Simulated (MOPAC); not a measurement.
# CH4AlBrOS (SMILES C[O][Al]([SH])[Br]) at PM6-D3H4, part 2 of 2

MOPAC 23.2.5.

### Step 3. The doublet cation: a single-point energy at PM6-D3H4

Input file run.mop:

```
PM6-D3H4 CHARGE=1 UHF 1SCF DISP AUX(PRECISION=6) T=10M THREADS=1
job CH4AlBrOS

C      0.464981 +1    -1.371015 +1    -0.316036 +1
O     -0.252264 +1    -0.375443 +1     0.446434 +1
Al    -0.025202 +1     1.260105 +1    -0.066605 +1
S     -1.110630 +1     2.701605 +1     1.101729 +1
Br     1.300001 +1     1.732151 +1    -1.804726 +1
H      0.126808 +1    -1.378477 +1    -1.374781 +1
H      1.562812 +1    -1.222592 +1    -0.225775 +1
H      0.150833 +1    -2.308148 +1     0.203586 +1
H     -1.683495 +1     1.793269 +1     1.945355 +1
```

On the command line:

```sh
$ mopac run.mop
```

run.out:

```text
MOPAC v23.2.5
PM6-D3H4 CALCULATION RESULTS

 *  PM6-D3H4   - CORRECT DISPERSION AND HYDROGEN BOND TERMS USING THE D3H4 METHOD
 *  UHF        - UNRESTRICTED HARTREE-FOCK CALCULATION
 *
 *
 *
 *                 CHARGE ON SYSTEM = +1
 *
 *
 *
 *  1SCF       - DO 1 SCF AND THEN STOP
 *  THREADS=1  - MULTI-THREADING NOT USED
 *  AUX        - OUTPUT AUXILIARY INFORMATION
 *  DISP       - PRINT DISPERSION AND HYDROGEN BOND ENERGIES
PM6-D3H4 CHARGE=1 UHF 1SCF DISP AUX(PRECISION=6) T=10M THREADS=1
 job CH4AlBrOS

   ATOM   CHEMICAL          X               Y               Z
  NUMBER   SYMBOL      (ANGSTROMS)     (ANGSTROMS)     (ANGSTROMS)

     1       C          0.46498100  *  -1.37101500  *  -0.31603600  *
     2       O         -0.25226400  *  -0.37544300  *   0.44643400  *
     3      Al         -0.02520200  *   1.26010500  *  -0.06660500  *
     4       S         -1.11063000  *   2.70160500  *   1.10172900  *
     5      Br          1.30000100  *   1.73215100  *  -1.80472600  *
     6       H          0.12680800  *  -1.37847700  *  -1.37478100  *
     7       H          1.56281200  *  -1.22259200  *  -0.22577500  *
     8       H          0.15083300  *  -2.30814800  *   0.20358600  *
     9       H         -1.68349500  *   1.79326900  *   1.94535500  *

          CARTESIAN COORDINATES

    NO.       ATOM           X           Y           Z

     1         C          0.4650     -1.3710     -0.3160
     2         O         -0.2523     -0.3754      0.4464
     3        Al         -0.0252      1.2601     -0.0666
     4         S         -1.1106      2.7016      1.1017
     5        Br          1.3000      1.7322     -1.8047
     6         H          0.1268     -1.3785     -1.3748
     7         H          1.5628     -1.2226     -0.2258
     8         H          0.1508     -2.3081      0.2036
     9         H         -1.6835      1.7933      1.9454

           Empirical Formula: C H4 O Al S Br  =     9 atoms

      MOLECULAR POINT GROUP   :   Cs

          UHF CALCULATION, NO. OF ALPHA ELECTRONS =   15
                           NO. OF BETA  ELECTRONS =   14

 -------------------------------------------------------------------------------
 PM6-D3H4 CHARGE=1 UHF 1SCF DISP AUX(PRECISION=6) T=10M THREADS=1
 job CH4AlBrOS

     1SCF WAS SPECIFIED, SO BFGS WAS NOT USED
     SCF FIELD WAS ACHIEVED

                              PM6-D3H4 CALCULATION

          FINAL HEAT OF FORMATION =         95.90801 KCAL/MOL =     401.27912 KJ/MOL

          TOTAL ENERGY            =     -21137.24626 KCAL/MOL = ELECTRONIC ENERGY + CORE-CORE REPULSION
          ENERGY OF ATOMS         =      21229.52114 KCAL/MOL
                              SUM =         92.27488 KCAL/MOL
          DISPERSION ENERGY       =         -0.72129 KCAL/MOL
          H - H CORRECTION ENERGY =          4.35442 KCAL/MOL
                              SUM =         95.90801 KCAL/MOL = FINAL HEAT OF FORMATION

          TOTAL ENERGY            =       -916.59775 EV
          ELECTRONIC ENERGY       =      -2659.48817 EV
          CORE-CORE REPULSION     =       1742.89042 EV
          COSMO AREA              =        148.98 SQUARE ANGSTROMS
          COSMO VOLUME            =        144.25 CUBIC ANGSTROMS

          IONIZATION POTENTIAL    =         14.713255 EV
          ALPHA SOMO LUMO (EV)    =        -14.842 -6.449
          BETA  SOMO LUMO (EV)    =        -14.713 -8.971
          NO. OF ALPHA ELECTRONS  =         15
          NO. OF BETA  ELECTRONS  =         14
          MOLECULAR WEIGHT        =        170.9875         POINT GROUP:  Cs

          MOLECULAR DIMENSIONS (Angstroms)

            Atom       Atom       Distance
            H     8    S     4     5.24362
            H     9   Br     5     4.57778
            H     7    H     6     1.84569

          SCF CALCULATIONS        =          1

          WALL-CLOCK TIME         =      0.031 SECONDS
          COMPUTATION TIME        =      0.032 SECONDS

   ATOM   CHEMICAL          X               Y               Z
  NUMBER   SYMBOL      (ANGSTROMS)     (ANGSTROMS)     (ANGSTROMS)

     1       C          0.46498100  *  -1.37101500  *  -0.31603600  *
     2       O         -0.25226400  *  -0.37544300  *   0.44643400  *
     3      Al         -0.02520200  *   1.26010500  *  -0.06660500  *
     4       S         -1.11063000  *   2.70160500  *   1.10172900  *
     5      Br          1.30000100  *   1.73215100  *  -1.80472600  *
     6       H          0.12680800  *  -1.37847700  *  -1.37478100  *
     7       H          1.56281200  *  -1.22259200  *  -0.22577500  *
     8       H          0.15083300  *  -2.30814800  *   0.20358600  *
     9       H         -1.68349500  *   1.79326900  *   1.94535500  *

                             CARTESIAN COORDINATES

   1    C        0.464981000    -1.371015000    -0.316036000
   2    O       -0.252264000    -0.375443000     0.446434000
   3   Al       -0.025202000     1.260105000    -0.066605000
   4    S       -1.110630000     2.701605000     1.101729000
   5   Br        1.300001000     1.732151000    -1.804726000
   6    H        0.126808000    -1.378477000    -1.374781000
   7    H        1.562812000    -1.222592000    -0.225775000
   8    H        0.150833000    -2.308148000     0.203586000
   9    H       -1.683495000     1.793269000     1.945355000

           Empirical Formula: C H4 O Al S Br  =     9 atoms

      MOLECULAR POINT GROUP   :   Cs

          ALPHA EIGENVALUES
 -36.11086 -33.07349 -30.64693 -27.77085 -21.67821 -20.50253 -19.23315 -19.20497
 -18.31945 -17.13398 -16.95817 -15.62035 -15.14629 -14.90840 -14.84180  -6.44853
  -5.74540  -5.44544  -5.25518  -5.22286  -4.19080  -3.48047  -3.12609  -2.09314
  -1.46370   0.46836   1.90428   1.93672   2.37730  87.05433  87.87575  88.46722
  88.75196  89.64960 110.09356 110.67668 110.68014 111.47423 111.55578

           BETA EIGENVALUES
 -33.04666 -31.92436 -30.63764 -27.73286 -21.61179 -20.23679 -19.17148 -19.16528
 -17.93796 -16.48320 -15.57464 -15.15843 -14.89858 -14.71326  -8.97147  -6.59783
  -5.74579  -5.24679  -5.22973  -5.12532  -4.04485  -3.36299  -2.95698  -2.07576
  -1.40740   0.48452   1.90839   1.93943   2.37820  87.04267  87.76581  88.45890
  88.72301  89.55369 110.08838 110.68430 110.68582 111.47796 111.54348

              NET ATOMIC CHARGES AND DIPOLE CONTRIBUTIONS

  ATOM NO.   TYPE          CHARGE      No. of ELECS.   s-Pop       p-Pop       d-Pop
    1          C          -0.155774        4.1558     1.10770     3.04808
    2          O          -0.534749        6.5347     1.85414     4.68060
    3         Al           0.836611        2.1634     0.84551     1.25138     0.06650
    4          S           0.344702        5.6553     1.90303     3.58703     0.16524
    5         Br          -0.180845        7.1808     1.98436     5.19180     0.00468
    6          H           0.147074        0.8529     0.85293
    7          H           0.147082        0.8529     0.85292
    8          H           0.176742        0.8233     0.82326
    9          H           0.219157        0.7808     0.78084
 DIPOLE           X         Y         Z       TOTAL
 POINT-CHG.    -5.166     1.556     6.303     8.297
 HYBRID        -0.152     1.080     0.042     1.092
 SUM           -5.318     2.637     6.346     8.689

          ATOMIC ORBITAL ELECTRON POPULATIONS

     Atom    s        px        py        pz      x^2-y^2     xz        z^2       yz        xy
    1  C   1.10770   1.05905   0.92866   1.06037
    2  O   1.85414   1.68548   1.38156   1.61356
    3 Al   0.84551   0.33530   0.50708   0.40900   0.01477   0.01039   0.01121   0.01659   0.01355
    4  S   1.90303   1.08656   1.38673   1.11374   0.02016   0.02992   0.00276   0.07022   0.04219
    5 Br   1.98436   1.70411   1.93798   1.54972   0.00052   0.00216   0.00086   0.00073   0.00041
    6  H   0.85293
    7  H   0.85292
    8  H   0.82326
    9  H   0.78084

                    (SZ)    =    0.500000
                    (S**2)  =    0.755784

          ATOMIC ORBITAL SPIN POPULATIONS

    Atom   Total    s     px     py     pz   x^2-y^2  xz     z^2    yz     xy
         Atomic
    1  C -0.0025 -0.000 -0.000 -0.002 -0.000
    2  O  0.0294  0.001  0.016  0.002  0.011
    3 Al -0.0199 -0.006 -0.004 -0.007 -0.004  0.000 -0.000  0.001  0.000  0.001
    4  S  1.0126  0.020  0.600  0.013  0.395 -0.002 -0.004  0.001 -0.007 -0.003
    5 Br  0.0007 -0.000  0.001 -0.000 -0.000  0.000 -0.000 -0.000 -0.000 -0.000
    6  H  0.0015  0.002
    7  H  0.0016  0.002
    8  H -0.0000 -0.000
    9  H -0.0233 -0.023

 *                    *
 * JOB ENDED NORMALLY *
 *                    *

 TOTAL JOB TIME:             0.04 SECONDS

 == MOPAC DONE ==
```

Wall time 0.06 s (1 thread of Arm Neoverse N1, shared host).

### Step 4. Outcome

What follows sums up all 2 parts.

Level: PM6-D3H4.

```
                                          quantity            value
                run 2, PM6-D3H4: heat of formation  -119.7 kcal/mol
       run 2, PM6-D3H4: lowest harmonic wavenumber          76 cm⁻¹
      run 2, PM6-D3H4: highest harmonic wavenumber        2822 cm⁻¹
                run 2, PM6-D3H4: zero-point energy     133.0 kJ/mol
                      doublet cation: total energy     -33.68435 Eh
        doublet cation: HOMO energy (over α and β)        -14.71 eV
        doublet cation: LUMO energy (over α and β)         -8.97 eV
                 doublet cation: dispersion energy     -3.02 kJ/mol
                 doublet cation: heat of formation    95.9 kcal/mol
                              doublet cation: ⟨S²⟩            0.756
vertical ionisation energy (to the doublet cation)         9.351 eV
```

The vertical ionisation energy comes to 9.35 eV (902 kJ/mol). All 21 modes (run 2, PM6-D3H4) are real, so the shape is a minimum at this level.
